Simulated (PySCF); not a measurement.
# SiHF₃: NMR shifts at several levels of theory

Aim: compute the NMR shifts of SiHF₃ (`F[SiH](F)F`) at several levels, and see how far they spread and what each costs.

The runs use PySCF 2.14.0, with density-fitted response routines of our own; the level of theory stands in each step. All values are computed, except where a source is named. Atoms count from 0, in the outputs and in this text.

## 1. Starting geometry

5 atoms, charge 0, multiplicity 1; geometry from: GFN2-xTB. The atoms were then displaced at random by about 0.01 Å, so the start is not that level's minimum.

Bonds of the start (Å): F0–Si1 1.55, Si1–F2 1.59, Si1–F3 1.62, Si1–H4 1.42.

## 2. Optimising the geometry at PBE0-D3(BJ)/def2-SVP

The job: settings as JSON, then the geometry in Å.

```
{"job": {"xc": "PBE0", "basis": "def2-SVP", "d3": "d3bj", "grid": 1, "shake": 0.01, "kind": "geom"}, "charge": 0, "multiplicity": 1}
F     -0.424710     1.322090    -0.615810
Si    -0.015700    -0.002520     0.082800
F     -0.840470    -1.139470    -0.660260
F      1.531620    -0.221060    -0.332030
H     -0.217170     0.006980     1.487410
```

On the command line:

```bash
$ OMP_NUM_THREADS=1 python probes_run.py task.json out
```

This one command runs all jobs of the session in turn.

What it wrote:

```text
step   0  E = -589.06365935  max force = 0.037880
step   1  E = -589.06544154  max force = 0.018510
step   2  E = -589.06767300  max force = 0.001934
step   3  E = -589.06773593  max force = 0.000568
step   4  E = -589.06775264  max force = 0.000261
step   5  E = -589.06776713  max force = 0.000533
step   6  E = -589.06780488  max force = 0.001244
step   7  E = -589.06782786  max force = 0.001124
step   8  E = -589.06785692  max force = 0.000198
step   9  E = -589.06785987  max force = 0.000088
optimisation converged
```

Run time: 11 s. Hardware: 1 thread of Arm Neoverse V1, shared host; peak memory 0.29 GiB.

Relaxation path:

```csv
step,energy from step 0 (eV),largest force component (eV/Å)
0,0.0000,1.9479
1,-0.0485,0.9518
2,-0.1092,0.0995
3,-0.1109,0.0292
4,-0.1114,0.0134
5,-0.1118,0.0274
6,-0.1128,0.0640
7,-0.1134,0.0578
8,-0.1142,0.0102
9,-0.1143,0.0045
```

Close pairs (by a distance rule), those that changed most:

```csv
bond,before (Å),after (Å),change (Å)
Si1–H4,1.419,1.466,+0.047
F0–Si1,1.552,1.599,+0.046
Si1–F3,1.617,1.599,-0.018
Si1–F2,1.589,1.599,+0.010
```

The next job starts from the end point, and lists it.

```csv
at the end point,value
point group (found at 0.08 Å tolerance),C3v
"rotational constants (GHz, main isotopes)","6.922, 6.910, 3.975"
dipole moment (D),1.49
```

## 3. NMR shieldings: PBE0/pcSseg-2

The job: settings as JSON, then the geometry in Å.

```
{"job": {"kind": "nmr", "xc": "PBE0", "basis": "pcSseg-2", "pop": false}, "charge": 0, "multiplicity": 1}
F     -0.131182     1.414772    -0.502896
Si     0.179740    -0.027689     0.112549
F     -0.653304    -1.110981    -0.717306
F      1.734744    -0.329817    -0.102254
H     -0.169754    -0.075885     1.535441
```

With the program's defaults for keys left out, this is: GIAO PBE0/pcSseg-2 NMR shielding, non-relativistic, gas phase.

What it wrote:

```text
coarse grid: 5504 points
cycle   1  E = -589.4571382773  dE =  2.841e-01  |g| = 8.671e-01  |ddm| = 1.775e+00
cycle   2  E = -589.3133191250  dE =  1.438e-01  |g| = 1.340e+00  |ddm| = 8.919e-01
cycle   3  E = -589.5706255378  dE = -2.573e-01  |g| = 2.611e-02  |ddm| = 5.374e-01
cycle   4  E = -589.5707029823  dE = -7.744e-05  |g| = 1.011e-02  |ddm| = 2.359e-02
cycle   5  E = -589.5707155707  dE = -1.259e-05  |g| = 4.661e-04  |ddm| = 5.623e-03
cycle   6  E = -589.5707156232  dE = -5.259e-08  |g| = 2.985e-04  |ddm| = 7.310e-04
final grid: 52112 points
cycle   7  E = -589.5694566244  dE = -3.841e-05  |g| = 2.405e-03  |ddm| = 1.086e-02
cycle   8  E = -589.5694562251  dE =  3.993e-07  |g| = 2.725e-03  |ddm| = 1.711e-03
cycle   9  E = -589.5694572221  dE = -9.970e-07  |g| = 4.142e-04  |ddm| = 1.117e-03
cycle  10  E = -589.5694572438  dE = -2.163e-08  |g| = 3.928e-05  |ddm| = 1.350e-04
cycle  11  E = -589.5694572439  dE = -1.637e-10  |g| = 1.446e-05  |ddm| = 2.188e-05
converged SCF energy = -589.5694572439

GIAO shielding tensors (ppm)
atom      isotropic    diamagn.    paramagn.     s11        s22        s33       span
  0 F      312.412     466.872    -154.461    257.671    275.321    404.242    146.571
  1 Si     413.124     874.015    -460.891    407.103    407.229    425.041     17.937
  2 F      312.419     466.910    -154.491    257.636    275.328    404.293    146.657
  3 F      312.400     466.512    -154.112    257.708    275.345    404.145    146.437
  4 H       26.391      27.964      -1.573     23.389     23.390     32.393      9.004
```

It took 8.4 s on 1 thread of Arm Neoverse V1, shared host; peak memory 0.67 GiB.

The references, computed at this level on geometries of the same kind, shield at (ppm): 1H TMS 31.25, 29Si TMS 341.3, 19F CFCl3 175.8. Their shielding less the atom's gives the shift. The references are single molecules in the gas phase, so shifts against H2O, NH3, PH3, H3PO4 or CFCl3 are not on the usual liquid scales and can be off by tens of ppm. Atoms listed in one row are averaged.

```
     atoms                          environment  σ (ppm)  δ (ppm)
        H4  hydrogen on a silicon bonded to 3 F    26.39     4.85
F0, F2, F3                fluorine bonded to Si    312.4   -136.6
       Si1             silicon bonded to 3 F, H    413.1    -71.8
```

## 4. Shielding tensors: mPW1PW91/pcSseg-2

The job: settings as JSON, then the geometry in Å.

```
{"job": {"kind": "nmr", "xc": "mPW1PW91", "basis": "pcSseg-2", "pop": false}, "charge": 0, "multiplicity": 1}
F     -0.131182     1.414772    -0.502896
Si     0.179740    -0.027689     0.112549
F     -0.653304    -1.110981    -0.717306
F      1.734744    -0.329817    -0.102254
H     -0.169754    -0.075885     1.535441
```

With the program's defaults for keys left out, this is: GIAO mPW1PW91/pcSseg-2 NMR shielding, non-relativistic, gas phase.

What it wrote:

```text
coarse grid: 5504 points
cycle   1  E = -589.7970340590  dE =  2.859e-01  |g| = 8.918e-01  |ddm| = 1.777e+00
cycle   2  E = -589.6453033657  dE =  1.517e-01  |g| = 1.378e+00  |ddm| = 9.080e-01
cycle   3  E = -589.9162184448  dE = -2.709e-01  |g| = 2.462e-02  |ddm| = 5.500e-01
cycle   4  E = -589.9162893598  dE = -7.091e-05  |g| = 1.004e-02  |ddm| = 2.290e-02
cycle   5  E = -589.9163016587  dE = -1.230e-05  |g| = 5.226e-04  |ddm| = 5.567e-03
cycle   6  E = -589.9163017206  dE = -6.188e-08  |g| = 3.244e-04  |ddm| = 7.658e-04
final grid: 52112 points
cycle   7  E = -589.9125476497  dE = -3.279e-05  |g| = 2.185e-03  |ddm| = 1.116e-02
cycle   8  E = -589.9125472798  dE =  3.699e-07  |g| = 2.606e-03  |ddm| = 1.724e-03
cycle   9  E = -589.9125481992  dE = -9.195e-07  |g| = 3.039e-04  |ddm| = 1.052e-03
cycle  10  E = -589.9125482112  dE = -1.193e-08  |g| = 4.212e-05  |ddm| = 1.165e-04
cycle  11  E = -589.9125482115  dE = -2.972e-10  |g| = 1.201e-05  |ddm| = 3.319e-05
converged SCF energy = -589.9125482115

GIAO shielding tensors (ppm)
atom      isotropic    diamagn.    paramagn.     s11        s22        s33       span
  0 F      313.493     466.972    -153.479    259.009    276.528    404.941    145.932
  1 Si     413.108     874.090    -460.983    406.895    407.021    425.407     18.511
  2 F      313.500     467.009    -153.509    258.973    276.536    404.991    146.017
  3 F      313.481     466.610    -153.128    259.048    276.554    404.843    145.795
  4 H       26.474      28.029      -1.555     23.481     23.482     32.458      8.977
```

It took 6.8 s on 1 thread of Arm Neoverse V1, shared host; peak memory 0.67 GiB.

This run: δ F0 -136.3, Si1 -73.1, H4 4.82 ppm (means over like atoms).

## 5. Shielding tensors: WP04/pcSseg-2

The job: settings as JSON, then the geometry in Å.

```
{"job": {"kind": "nmr", "xc": "WP04", "basis": "pcSseg-2", "pop": false}, "charge": 0, "multiplicity": 1}
F     -0.131182     1.414772    -0.502896
Si     0.179740    -0.027689     0.112549
F     -0.653304    -1.110981    -0.717306
F      1.734744    -0.329817    -0.102254
H     -0.169754    -0.075885     1.535441
```

With the program's defaults for keys left out, this is: GIAO WP04/pcSseg-2 NMR shielding, non-relativistic, gas phase.

What it wrote:

```text
coarse grid: 5504 points
cycle   1  E = -597.9207305523  dE =  3.877e-01  |g| = 1.416e+00  |ddm| = 1.792e+00
cycle   2  E = -597.3252324376  dE =  5.955e-01  |g| = 2.444e+00  |ddm| = 1.460e+00
cycle   3  E = -598.1979465001  dE = -8.727e-01  |g| = 7.854e-02  |ddm| = 1.031e+00
cycle   4  E = -598.1989936856  dE = -1.047e-03  |g| = 1.749e-02  |ddm| = 5.656e-02
cycle   5  E = -598.1990259277  dE = -3.224e-05  |g| = 3.714e-03  |ddm| = 1.109e-02
cycle   6  E = -598.1990278562  dE = -1.928e-06  |g| = 1.165e-03  |ddm| = 2.185e-03
final grid: 52112 points
cycle   7  E = -598.1893685331  dE = -4.860e-05  |g| = 2.596e-03  |ddm| = 1.394e-02
cycle   8  E = -598.1893679243  dE =  6.087e-07  |g| = 3.103e-03  |ddm| = 2.193e-03
cycle   9  E = -598.1893691535  dE = -1.229e-06  |g| = 6.957e-04  |ddm| = 1.280e-03
cycle  10  E = -598.1893692155  dE = -6.192e-08  |g| = 7.756e-05  |ddm| = 2.620e-04
cycle  11  E = -598.1893692161  dE = -5.982e-10  |g| = 2.799e-05  |ddm| = 5.808e-05
converged SCF energy = -598.1893692161

GIAO shielding tensors (ppm)
atom      isotropic    diamagn.    paramagn.     s11        s22        s33       span
  0 F      327.769     470.118    -142.349    275.248    291.062    416.997    141.750
  1 Si     421.666     875.642    -453.976    413.491    413.613    437.895     24.404
  2 F      327.779     470.158    -142.379    275.222    291.072    417.043    141.821
  3 F      327.762     469.736    -141.974    275.291    291.089    416.907    141.616
  4 H       27.267      28.591      -1.323     24.323     24.325     33.154      8.831
```

It took 7.6 s on 1 thread of Arm Neoverse V1, shared host; peak memory 0.67 GiB.

This run: δ F0 -150.4, Si1 -93.7, H4 4.34 ppm (means over like atoms).

## 6. NMR shieldings: B97-2/pcSseg-2

The job: settings as JSON, then the geometry in Å.

```
{"job": {"kind": "nmr", "xc": "B97-2", "basis": "pcSseg-2", "pop": false}, "charge": 0, "multiplicity": 1}
F     -0.131182     1.414772    -0.502896
Si     0.179740    -0.027689     0.112549
F     -0.653304    -1.110981    -0.717306
F      1.734744    -0.329817    -0.102254
H     -0.169754    -0.075885     1.535441
```

With the program's defaults for keys left out, this is: GIAO B97-2/pcSseg-2 NMR shielding, non-relativistic, gas phase.

What it wrote:

```text
coarse grid: 5504 points
cycle   1  E = -589.7754538526  dE =  2.957e-01  |g| = 9.318e-01  |ddm| = 1.783e+00
cycle   2  E = -589.5898853618  dE =  1.856e-01  |g| = 1.477e+00  |ddm| = 9.570e-01
cycle   3  E = -589.9050597206  dE = -3.152e-01  |g| = 2.188e-02  |ddm| = 5.958e-01
cycle   4  E = -589.9051243770  dE = -6.466e-05  |g| = 9.682e-03  |ddm| = 2.197e-02
cycle   5  E = -589.9051364909  dE = -1.211e-05  |g| = 8.979e-04  |ddm| = 5.529e-03
cycle   6  E = -589.9051366368  dE = -1.459e-07  |g| = 4.549e-04  |ddm| = 9.564e-04
final grid: 52112 points
cycle   7  E = -589.8976129720  dE = -4.109e-05  |g| = 1.362e-02  |ddm| = 1.465e-02
cycle   8  E = -589.8975865879  dE =  2.638e-05  |g| = 1.912e-02  |ddm| = 1.095e-02
cycle   9  E = -589.8976365496  dE = -4.996e-05  |g| = 7.937e-04  |ddm| = 6.897e-03
cycle  10  E = -589.8976366010  dE = -5.145e-08  |g| = 6.505e-05  |ddm| = 2.608e-04
cycle  11  E = -589.8976366015  dE = -4.223e-10  |g| = 2.881e-05  |ddm| = 4.656e-05
converged SCF energy = -589.8976366015

GIAO shielding tensors (ppm)
atom      isotropic    diamagn.    paramagn.     s11        s22        s33       span
  0 F      317.706     467.292    -149.586    264.570    281.274    407.272    142.703
  1 Si     422.710     874.209    -451.499    416.793    416.919    434.416     17.622
  2 F      317.713     467.329    -149.616    264.538    281.283    407.318    142.781
  3 F      317.693     466.923    -149.230    264.606    281.299    407.175    142.569
  4 H       26.608      28.170      -1.562     23.619     23.620     32.585      8.966
```

It took 7.2 s on 1 thread of Arm Neoverse V1, shared host; peak memory 0.67 GiB.

Key values: δ F0 -140.3, Si1 -75.1, H4 4.75 ppm (means over like atoms).

## 7. NMR shieldings: BHandHLYP/pcSseg-2

The job: settings as JSON, then the geometry in Å.

```
{"job": {"kind": "nmr", "xc": "BHandHLYP", "basis": "pcSseg-2", "pop": false}, "charge": 0, "multiplicity": 1}
F     -0.131182     1.414772    -0.502896
Si     0.179740    -0.027689     0.112549
F     -0.653304    -1.110981    -0.717306
F      1.734744    -0.329817    -0.102254
H     -0.169754    -0.075885     1.535441
```

Method: GIAO BHandHLYP/pcSseg-2 NMR shielding, non-relativistic, gas phase.

What it wrote:

```text
coarse grid: 5504 points
cycle   1  E = -589.7680782559  dE =  2.205e-01  |g| = 8.512e-01  |ddm| = 1.732e+00
cycle   2  E = -589.7429038920  dE =  2.517e-02  |g| = 1.002e+00  |ddm| = 7.365e-01
cycle   3  E = -589.8816350106  dE = -1.387e-01  |g| = 2.895e-02  |ddm| = 3.785e-01
cycle   4  E = -589.8817890888  dE = -1.541e-04  |g| = 9.564e-03  |ddm| = 3.092e-02
cycle   5  E = -589.8818030568  dE = -1.397e-05  |g| = 1.167e-03  |ddm| = 5.650e-03
cycle   6  E = -589.8818032914  dE = -2.346e-07  |g| = 1.785e-04  |ddm| = 8.317e-04
final grid: 52112 points
cycle   7  E = -589.8763689472  dE = -1.015e-05  |g| = 1.205e-03  |ddm| = 6.177e-03
cycle   8  E = -589.8763689717  dE = -2.456e-08  |g| = 1.072e-03  |ddm| = 7.532e-04
cycle   9  E = -589.8763691150  dE = -1.432e-07  |g| = 1.486e-04  |ddm| = 4.106e-04
cycle  10  E = -589.8763691180  dE = -2.999e-09  |g| = 2.492e-05  |ddm| = 5.689e-05
cycle  11  E = -589.8763691180  dE = -6.719e-11  |g| = 4.128e-06  |ddm| = 1.131e-05
converged SCF energy = -589.8763691180

GIAO shielding tensors (ppm)
atom      isotropic    diamagn.    paramagn.     s11        s22        s33       span
  0 F      326.881     467.560    -140.679    275.086    291.910    413.648    138.562
  1 Si     428.069     872.467    -444.398    418.184    418.311    447.713     29.530
  2 F      326.892     467.597    -140.706    275.063    291.917    413.695    138.632
  3 F      326.869     467.205    -140.336    275.117    291.935    413.555    138.438
  4 H       26.812      27.948      -1.135     23.794     23.795     32.848      9.055
```

Wall time 7.4 s (1 thread of Arm Neoverse V1, shared host); peak memory 0.67 GiB.

This run: δ F0 -124.9, Si1 -82.3, H4 4.64 ppm (means over like atoms).

(Part 1 of 2 ends here.)
